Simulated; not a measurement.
**ClGeH: test of scalar relativity, by script**

Aim: a test of scalar relativity, for ClGeH, run from a script.

Computed with an electronic-structure code, driven from Python. The levels of theory stand in the script.

### Step 1. Starting point

Bond lengths: Cl1–Ge2 2.229 Å, Ge2–H3 1.555 Å. Angles: Cl1–Ge2–H3 111.2°.

Input file clgeh.xyz:

```xyz
3

Cl    1.27320   -1.05600    0.57360
Ge   -0.59810   -0.27810   -0.35460
H    -0.68600    1.26940   -0.23230
```

### Step 2. Script

File x2c_clgeh.py:

```python
"""ClGeH with and without the spin-free two-component Hamiltonian."""

import dft as az
import numpy as np

XC = "B3LYP"

mol = az.Crystal.molecule_from_extxyz("clgeh.xyz")

calc = (
    mol.calculation()
    .functional(XC)
    .accuracy("medium")
    .forces()
)
# a set contracted for a scalar-relativistic Hamiltonian goes with the relativistic run
sets = {"none": "cc-pVTZ", "scalar": "cc-pVTZ-DK"}
found = {kind: calc.basis(gaussian=basis).pseudopotentials(relativity=kind).run(threads=1, pin="off").report for kind, basis in sets.items()}
for kind, each in found.items():
    dipole = 4.803205 * np.linalg.norm(each["charge_distribution"]["dipole_moment_e_ang"])
    print(f"{kind:7s} E = {each['free_energy_ev']:.4f} eV  dipole {dipole:.3f} D  largest force component {np.abs(each['forces_ev_ang']).max():.4f} eV/A")
print(f"relativity lowers the total energy by {found['none']['free_energy_ev'] - found['scalar']['free_energy_ev']:.3f} eV")
```

### Step 3. The run

Started as:

```
python x2c_clgeh.py
```

Log:

```text
none    E = -69060.6615 eV  dipole 1.797 D  largest force component 1.5000 eV/A
scalar  E = -69692.0079 eV  dipole 1.883 D  largest force component 1.4653 eV/A
relativity lowers the total energy by 631.346 eV
```

Wall time 4.5 s (1 thread of Arm Neoverse V2, shared host); peak memory 0.23 GiB.

### Step 4. The runs side by side

From the records of these 2 runs:

| run | basis | relativity | energy (eV) | SCF cycles | CPU time (s) |
| --- | --- | --- | --- | --- | --- |
| 1 | cc-pVTZ | none | -69060.6615 | 17 | 2 |
| 2 | cc-pVTZ-DK | scalar | -69692.0079 | 16 | 2.1 |

### Step 5. What came out

| quantity | value |
| --- | --- |
| relativistic lowering of the total energy | 631.346 eV |
| runs compared | 2 |

The total moves by -631.3 eV, nearly all in the cores, and the dipole from 1.80 to 1.88 D. Notes:
- The geometry is a force-field or estimated start, not a minimum of this method. The basis set changes with the Hamiltonian (a set recontracted for scalar relativity), and most of the change in the total lies in the cores.
- b3lyp holds the VWN-RPA fit, as in Gaussian; the form of ORCA and Turbomole is b3lyp5.
